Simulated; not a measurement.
# KScS2: one candidate structure, part 3 of 4

Aim: relax KScS2 from this start, LaMnSi2 type (Cmcm, No. 63), and see where it ends.

DFT PBE, scalar-relativistic, plane waves, PAW. The steps go on from the part before.

### 5 Relaxation repeated from the new cell

Input file input.yaml:

```yaml
crystal:
  lattice:
    - [2.2568432179, -11.9902494127, 0.0]
    - [2.2568432179, 11.9902494127, 0.0]
    - [0.0, 0.0, 4.5104654455]
  atoms:
    - { symbol: K, position: [0.9307687398, 0.0692312602, 0.25] }
    - { symbol: K, position: [0.0692312602, 0.9307687398, 0.75] }
    - { symbol: Sc, position: [0.2499410882, 0.7500589118, 0.25] }
    - { symbol: Sc, position: [0.7500589118, 0.2499410882, 0.75] }
    - { symbol: S, position: [0.5165953864, 0.4834046136, 0.25] }
    - { symbol: S, position: [0.4834046136, 0.5165953864, 0.75] }
    - { symbol: S, position: [0.7029525953, 0.2970474047, 0.25] }
    - { symbol: S, position: [0.2970474047, 0.7029525953, 0.75] }
basis:
  ecutwfc: 420
kpoints:
  mp_grid: { grid: [8, 8, 8] }
hamiltonian:
  xc: pbe
scf:
  occupations: { method: gaussian, width: 0.1 }
output:
  forces: true
  stress: true
  eigenvalues: true
relax:
  adjacent_minimum: "off"
  f_tol: 0.01
  max_steps: 80
  cell: { stress_tol: 0.05 }
```

Command:

```sh
$ dft run input.yaml --threads 1 --pin off --max-ram 2560MiB --backend cpu --events-out ev --progress --plain --runs-dir out
```

What it wrote:

```text
Warning: RAYON_NUM_THREADS=1 ignored (pool sized by the plan → 1); use --threads N
basis.fft_grid_basis auto: the FFT boxes are laid along the combinations [[1, 1, 0], [0, 1, 0], [0, 0, 1]] of the cell's own vectors, 4.514, 12.201 and 4.510 Å long. The dense box has 32×90×32 points. Along the cell's own vectors, as sized, it would have 90×90×32, 2.81 times as many. Of the 8 symmetry operations that the crystal satisfies within crystal.symmetry.tolerance (time reversal apart; of a slab, those that keep its plane) the dense box along the cell's own vectors carries 8, and the one as laid loses 4 of those. basis.fft_grid_basis: typed keeps the cell's own vectors: state it where this run's energies or levels are differenced outside the engine with another run's, or held beside a run that keeps those vectors.
Engine: dft, aarch64-unknown-linux-gnu
Pseudopotentials: kind: paw
Pseudopotential: K, paw, valence charge 9, recommended cutoff 420 eV (normal), K.paw
Pseudopotential: Sc, paw, valence charge 11, recommended cutoff 420 eV (normal), Sc.paw
Pseudopotential: S, paw, valence charge 6, recommended cutoff 420 eV (normal), S.paw
Functional definition: PBE
  parameter kappa = 0.804
  parameter beta = 0.06672455060314922
  exchange = pbe_x(kappa = kappa, mu = beta*pi^2/3)
  correlation = pbe_c(beta = beta)
Crystal: 8 atoms, lattice volume = 244.107 Å³
Basis set: ecut = 420 eV, 4801 PW (Γ), FFT grids on a1+a2, a2, a3, exchange–correlation on 64×180×64 points (8 copies of the dense FFT grid, shifted against one another)
Bands: 40, of which v1, the nominal top of the filled ones, is band 32 counted from 1 (31 counted from 0)
Symmetry: 8 space group operations
Space group: Cmcm (ITA 63), of the structure as read, at distance tolerance 6.2e-5 Å
k-points: 105 of 512
Non-local potential: K, projectors of the file, l = 0: 3, l = 1: 2, l = 2: 2
Non-local potential: Sc, projectors of the file, l = 0: 3, l = 1: 2, l = 2: 3, l = 3: 1
Non-local potential: S, projectors of the file, l = 0: 2, l = 1: 2, l = 2: 2
PAW form: soft (Blöchl's): semilocal exchange-correlation on the pseudo side does not see the compensation charge
PAW one-centre angular grid: K, 110 points (default); XC on 64 Gauss nodes
PAW one-centre angular grid: Sc, 590 points (default); XC on 64 Gauss nodes
PAW one-centre angular grid: S, 110 points (default); XC on 64 Gauss nodes
Initial density: superposition of atomic densities (neutral atoms: chi_scale 0, normalization atom), corrected by the library's trained network
Initial wavefunctions: pseudopotential atomic-orbital guess
Functional: x = pbe(κ = 0.804, μ = 0.2195149727645171), c = pbe(β = 0.06672455060314922)
SCF iter   1: F=—  HF=-10964.297267 eV  |F-HF|=—  |Δ(HF+E_count)|=         —  Δρ=4.82e-3  dr2=1.40e-1  ethr=1.77e-3  ⟨swp⟩=6.2  Hψ=17728  notcnv=0
preconditioner: auto → LDOS  [metal: Δε(μ)=0.088 eV  Ē_g=9.636 eV  σ=0.100 eV  W_gap=0.46  n_scr=50 (ndim 8)  ℏωp=15.8 eV  f_vac=0.145  D(μ)=2.55/eV (n_scr^D=4)  β→1.0]
SCF iter   2: F=—  HF=-10964.534480 eV  |F-HF|=—  |Δ(HF+E_count)|=   2.37e-1  Δρ=1.49e-2  dr2=5.76e0  ethr=2.18e-4  ⟨swp⟩=2.0  Hψ=7825  notcnv=0  defer=245  recentre
SCF iter   3: F=—  HF=-10964.289815 eV  |F-HF|=—  |Δ(HF+E_count)|=   2.45e-1  Δρ=3.57e-3  dr2=9.91e-2  ethr=2.18e-4  ⟨swp⟩=2.0  Hψ=7521  notcnv=0  defer=19
SCF iter   4: F=—  HF=-10964.282410 eV  |F-HF|=—  |Δ(HF+E_count)|=   7.41e-3  Δρ=2.14e-3  dr2=3.16e-2  ethr=1.55e-4  ⟨swp⟩=1.0  Hψ=5040  notcnv=0  defer=35
SCF iter   5: F=—  HF=-10964.284920 eV  |F-HF|=—  |Δ(HF+E_count)|=   2.51e-3  Δρ=1.32e-3  dr2=3.94e-2  ethr=4.94e-5  ⟨swp⟩=2.0  Hψ=5158  notcnv=0  defer=35
SCF iter   6: F=—  HF=-10964.283725 eV  |F-HF|=—  |Δ(HF+E_count)|=   1.19e-3  Δρ=9.11e-4  dr2=1.70e-2  ethr=4.94e-5  ⟨swp⟩=1.1  Hψ=5051  notcnv=0  defer=192
SCF iter   7: F=—  HF=-10964.282478 eV  |F-HF|=—  |Δ(HF+E_count)|=   1.25e-3  Δρ=5.38e-4  dr2=5.26e-3  ethr=2.65e-5  ⟨swp⟩=1.0  Hψ=3962  notcnv=0  defer=192
SCF iter   8: F=—  HF=-10964.282005 eV  |F-HF|=—  |Δ(HF+E_count)|=   4.74e-4  Δρ=3.00e-4  dr2=2.28e-3  ethr=8.21e-6  ⟨swp⟩=1.0  Hψ=3962  notcnv=0  defer=192
SCF iter   9: F=—  HF=-10964.281767 eV  |F-HF|=—  |Δ(HF+E_count)|=   2.38e-4  Δρ=7.61e-5  dr2=1.05e-4  ethr=3.56e-6  ⟨swp⟩=1.1  Hψ=3973  notcnv=0  defer=192
SCF iter  10: F=—  HF=-10964.281755 eV  |F-HF|=—  |Δ(HF+E_count)|=   1.18e-5  Δρ=2.09e-5  dr2=8.42e-6  ethr=1.65e-7  ⟨swp⟩=2.0  Hψ=4348  notcnv=0  defer=192
SCF iter  11: F=—  HF=-10964.281976 eV  |F-HF|=—  |Δ(HF+E_count)|=   2.21e-4  Δρ=3.95e-6  dr2=1.74e-7  ethr=1.32e-8  ⟨swp⟩=1.3  Hψ=4026  notcnv=0  defer=192
SCF iter  12: F=-10964.281976 eV  HF=-10964.281976 eV  |F-HF|=4.84e-10  |Δ(HF+E_count)|=   3.81e-9  Δρ=9.50e-7  dr2=2.56e-9  ethr=1.56e-10  ⟨swp⟩=10.1  Hψ=15889  notcnv=0
SCF 1 converged in 12 iterations: F = -10964.281976 eV  dr2 = 2.56e-9
relax step   1: F+E_penalty+E_count = -10964.28197611 eV  Δ(F+E_penalty+E_count) = +0.000e0 eV  max|allowed force component| = 3.442e-3 eV/Å  Δτ_max = 0.0000 Å  P = +0.014 GPa  Ω = 244.107 Å³  (12 SCF iters, dr2 threshold 1.00e-7 eV, accepted)
Initial density: handed on by an earlier stage of this run
Initial wavefunctions: pseudopotential atomic-orbital guess (no wavefunctions were taken with the density)
iter 1 solved again at ethr=2.36e-8 eV; its pass at ethr=3.10e-3 eV (dr2=1.51e-5 eV) is discarded
SCF iter   1: F=—  HF=-10964.281759 eV  |F-HF|=—  |Δ(HF+E_count)|=         —  Δρ=1.68e-6  dr2=5.80e-9  ethr=2.36e-8  ⟨swp⟩=4.0  Hψ=30437  notcnv=0
preconditioner: auto → LDOS  [metal: Δε(μ)=0.043 eV  Ē_g=9.564 eV  σ=0.100 eV  W_gap=0.24  n_scr=50 (ndim 8)  ℏωp=15.8 eV  f_vac=0.167  D(μ)=3.27/eV (n_scr^D=14)  β→1.0]
SCF iter   2: F=—  HF=-10964.281976 eV  |F-HF|=—  |Δ(HF+E_count)|=   2.17e-4  Δρ=1.74e-6  dr2=5.98e-9  ethr=9.06e-12  ⟨swp⟩=3.0  Hψ=8781  notcnv=0
SCF iter   3: F=—  HF=-10964.281976 eV  |F-HF|=—  |Δ(HF+E_count)|=   1.26e-9  Δρ=6.52e-7  dr2=5.97e-10  ethr=9.06e-12  ⟨swp⟩=2.0  Hψ=6417  notcnv=0
SCF iter   4: F=—  HF=-10964.281976 eV  |F-HF|=—  |Δ(HF+E_count)|=  1.42e-10  Δρ=2.42e-7  dr2=1.56e-10  ethr=1.00e-12  ⟨swp⟩=2.2  Hψ=6509  notcnv=0
SCF iter   5: F=-10964.281976 eV  HF=-10964.281976 eV  |F-HF|=5.46e-12  |Δ(HF+E_count)|=    0.00e0  Δρ=7.36e-8  dr2=1.22e-11  ethr=1.00e-12  ⟨swp⟩=5.4  Hψ=15190  notcnv=0
SCF 2 converged in 5 iterations: F = -10964.281976 eV  dr2 = 1.22e-11
relax step   2: F+E_penalty+E_count = -10964.28197611 eV  Δ(F+E_penalty+E_count) = -1.097e-9 eV  max|allowed force component| = 3.445e-3 eV/Å  Δτ_max = 0.0000 Å  P = +0.014 GPa  Ω = 244.107 Å³  stress off target by 1.86e-2 GPa  SCF on the basis re-selected at this cell (its energy is not comparable with the rows above)  (5 SCF iters)
basis re-selected at this cell: Δ(F+E_penalty+E_count) = -1.097e-9 eV, ΔP = +0.000 GPa vs the last step (what re-selecting the basis moved, of the pressure what is left beyond the Pulay correction that the steps carried, after the strain that the cell walked since its last selection, with what the two solves' SCF thresholds leave and, on support functions, any second-order correction that the steps lacked; it is no measure of the basis error at this ecutwfc). This SCF's stress stands 1.86e-2 GPa from its target on what of the cell is left free (relax.cell.stress_tol is 5.00e-2 GPa) and its largest allowed force component is 3.45e-3 eV/Å (relax.f_tol is 1.00e-2 eV/Å): within both
SCF converged after 5 iterations
Free energy (F): -10964.281976 eV
Harris-Foulkes:  -10964.281976 eV  (|F-HF|=5.46e-12)
Internal energy: -10964.265630 eV  (E = F + TS)
E sigma→0 (E₀):  -10964.273803 eV
Entropy (-TS):   -0.016346 eV (-2.043 meV/atom)
Fermi energy:    5.015813 eV
--- Per-component energies (eV) ---
  E_band       = -694.239491
  E_kinetic    = 1463.596794
  E_local      = -5003.597738  (includes V_loc(G=0)·N_el)
  E_nonlocal   = 306.339309
  E_hartree    = 1896.207968
  E_xc         = -870.466859
  E_vxc        = -941.780873  (∫ρ·V_xc dr)
  E_paw        = -5876.748481  (= ΣΔE_a)
  E_vpaw       = -311.213001  (= ΣTr[D̂ρ^β])
  E_aug_tail   = 0.000021  (compensation charges beyond the density's cutoff)
  E_ewald      = -2879.596643
  E_smearing   = -0.016346  (= −TS)
  E_closure    = -0.000000  (closes the sum)
  Σ components = -10964.281976   (vs F -10964.281976, Δ=0.00e0)
--- Forces (eV/Å), atoms counted from 1 ---
  atom   1  K      0.00000000    -0.00006122    -0.00000000
  atom   2  K      0.00000000     0.00006122     0.00000000
  atom   3  Sc     0.00000000     0.00344545     0.00000000
  atom   4  Sc     0.00000000    -0.00344545    -0.00000000
  atom   5  S      0.00000000    -0.00331021    -0.00000000
  atom   6  S      0.00000000     0.00331021     0.00000000
  atom   7  S      0.00000000     0.00153107     0.00000000
  atom   8  S      0.00000000    -0.00153107    -0.00000000
  max |Σ_I F_I| component: 6.51e-19 eV/Å
--- Stress (GPa, compression-positive) ---
        0.006410       0.000000       0.000000
        0.000000       0.018578       0.000000
        0.000000       0.000000       0.016576
  P = ⅓ Tr σ = 0.0139 GPa (0.139 kbar)
--- Band table (eV; the first three rows and the last of 105) ---
  k-point 0: bands = ["-44.8511", "-44.7932", "-25.6334", "-25.6225", "-23.7343", "-23.6550", "-23.5679", "-23.5677", "-23.3089", "-23.3086", "-9.5805", "-9.1292", "-9.1277", "-9.1132", "-9.0838", "-9.0791", "-9.0303", "-8.5587", "-8.5010", "-4.6054", "-0.5395", "0.3279", "0.3993", "0.6764", "0.6771", "0.7910", "0.7922", "1.9974", "2.0179", "3.9207", "4.1372", "5.1274", "5.2844", "6.4576", "6.8754", "7.2181", "7.3491", "7.3525", "7.4608", "7.7359"]
  k-point 1: bands = ["-44.8489", "-44.7954", "-25.6327", "-25.6225", "-23.7311", "-23.6577", "-23.5607", "-23.5581", "-23.3220", "-23.3186", "-9.5488", "-9.1601", "-9.1129", "-9.1108", "-9.0949", "-9.0793", "-8.9840", "-8.5502", "-8.4329", "-4.9496", "-0.2541", "0.2220", "0.4633", "0.6732", "0.7084", "0.7555", "0.7812", "2.0706", "2.3320", "3.7446", "4.2324", "4.9010", "5.4526", "6.3088", "6.6374", "7.0496", "7.1242", "7.1993", "7.4637", "7.9236"]
  k-point 2: bands = ["-44.8425", "-44.8015", "-25.6306", "-25.6229", "-23.7221", "-23.6655", "-23.5399", "-23.5304", "-23.3578", "-23.3470", "-9.4726", "-9.2061", "-9.1131", "-9.1101", "-9.1044", "-9.0803", "-8.8691", "-8.5369", "-8.2161", "-5.7031", "0.0282", "0.2674", "0.4381", "0.6685", "0.7542", "0.7548", "0.9180", "2.2893", "3.2220", "3.2675", "4.3614", "4.5108", "5.7971", "5.8274", "6.5124", "6.5855", "6.7695", "7.0207", "7.4390", "7.8740"]
  k-point 104: bands = ["-44.8218", "-44.8218", "-25.6255", "-25.6255", "-23.6929", "-23.6929", "-23.4595", "-23.4595", "-23.4392", "-23.4392", "-9.3198", "-9.3198", "-9.1232", "-9.1232", "-9.0885", "-9.0885", "-8.6114", "-8.6114", "-7.2520", "-7.2520", "-0.0778", "-0.0778", "0.6901", "0.6901", "1.0752", "1.0752", "1.7637", "1.7637", "3.1380", "3.1380", "5.3645", "5.3645", "5.5218", "5.5218", "6.2153", "6.2153", "6.4067", "6.4067", "7.6272", "7.6272"]
--- Relaxed structure (1 steps of the walk, 1 accepted, 1 SCFs on fresh bases) ---
  F+E_penalty+E_count = -10964.28197611 eV   max|allowed force component| = 3.445e-3 eV/Å   (the final SCF, on the basis selected at the relaxed cell)
  cell:  # Å, volume = 244.1074 Å³
    - [2.2568432179, -11.9902494127, 0.0]
    - [2.2568432179, 11.9902494127, 0.0]
    - [0.0, 0.0, 4.5104654455]
  atoms:
    - { symbol: K, position: [0.9307687398, 0.06923126020000009, 0.25] }
    - { symbol: K, position: [0.06923126020000009, 0.9307687398, 0.75] }
    - { symbol: Sc, position: [0.24994108820000005, 0.7500589118, 0.25] }
    - { symbol: Sc, position: [0.7500589118, 0.24994108820000005, 0.75] }
    - { symbol: S, position: [0.5165953864, 0.4834046136, 0.25] }
    - { symbol: S, position: [0.4834046136, 0.5165953864, 0.75] }
    - { symbol: S, position: [0.7029525953, 0.2970474047, 0.25] }
    - { symbol: S, position: [0.2970474047, 0.7029525953, 0.75] }
```

Run time: 2.2 min. Hardware: 1 thread of Arm Neoverse V1, shared host; peak memory 0.96 GiB.

Step by step:

```csv
step,E - E(step 1) (eV/cell),largest force component (eV/Å),pressure (GPa),volume (Å³)
1,0.0000,0.0034,0.01,244.11
2,0.0000,0.0034,0.01,244.11
```

Step 1 is the start. Step 2 repeats the geometry before it on a plane-wave basis chosen anew for that cell, so its energy need not be comparable with the rows above.

Lengths and angles in the start's conventional setting:

|  | before | after | change |
| --- | --- | --- | --- |
| a (Å) | 4.514 | 4.514 | 0.0 % |
| b (Å) | 23.980 | 23.980 | 0.0 % |
| c (Å) | 4.510 | 4.510 | 0.0 % |
| volume (Å³/atom) | 30.51 | 30.51 | 0.0 % |
| shortest distance (Å) | 2.392 | 2.392 | 0.0 % |
| space group (0.01 Å) | Cmcm | Cmcm | same |

Forces and stress were held to the start's 8 operations: a distortion of lower symmetry was not tested.

(Continued in part 4 of 4.)
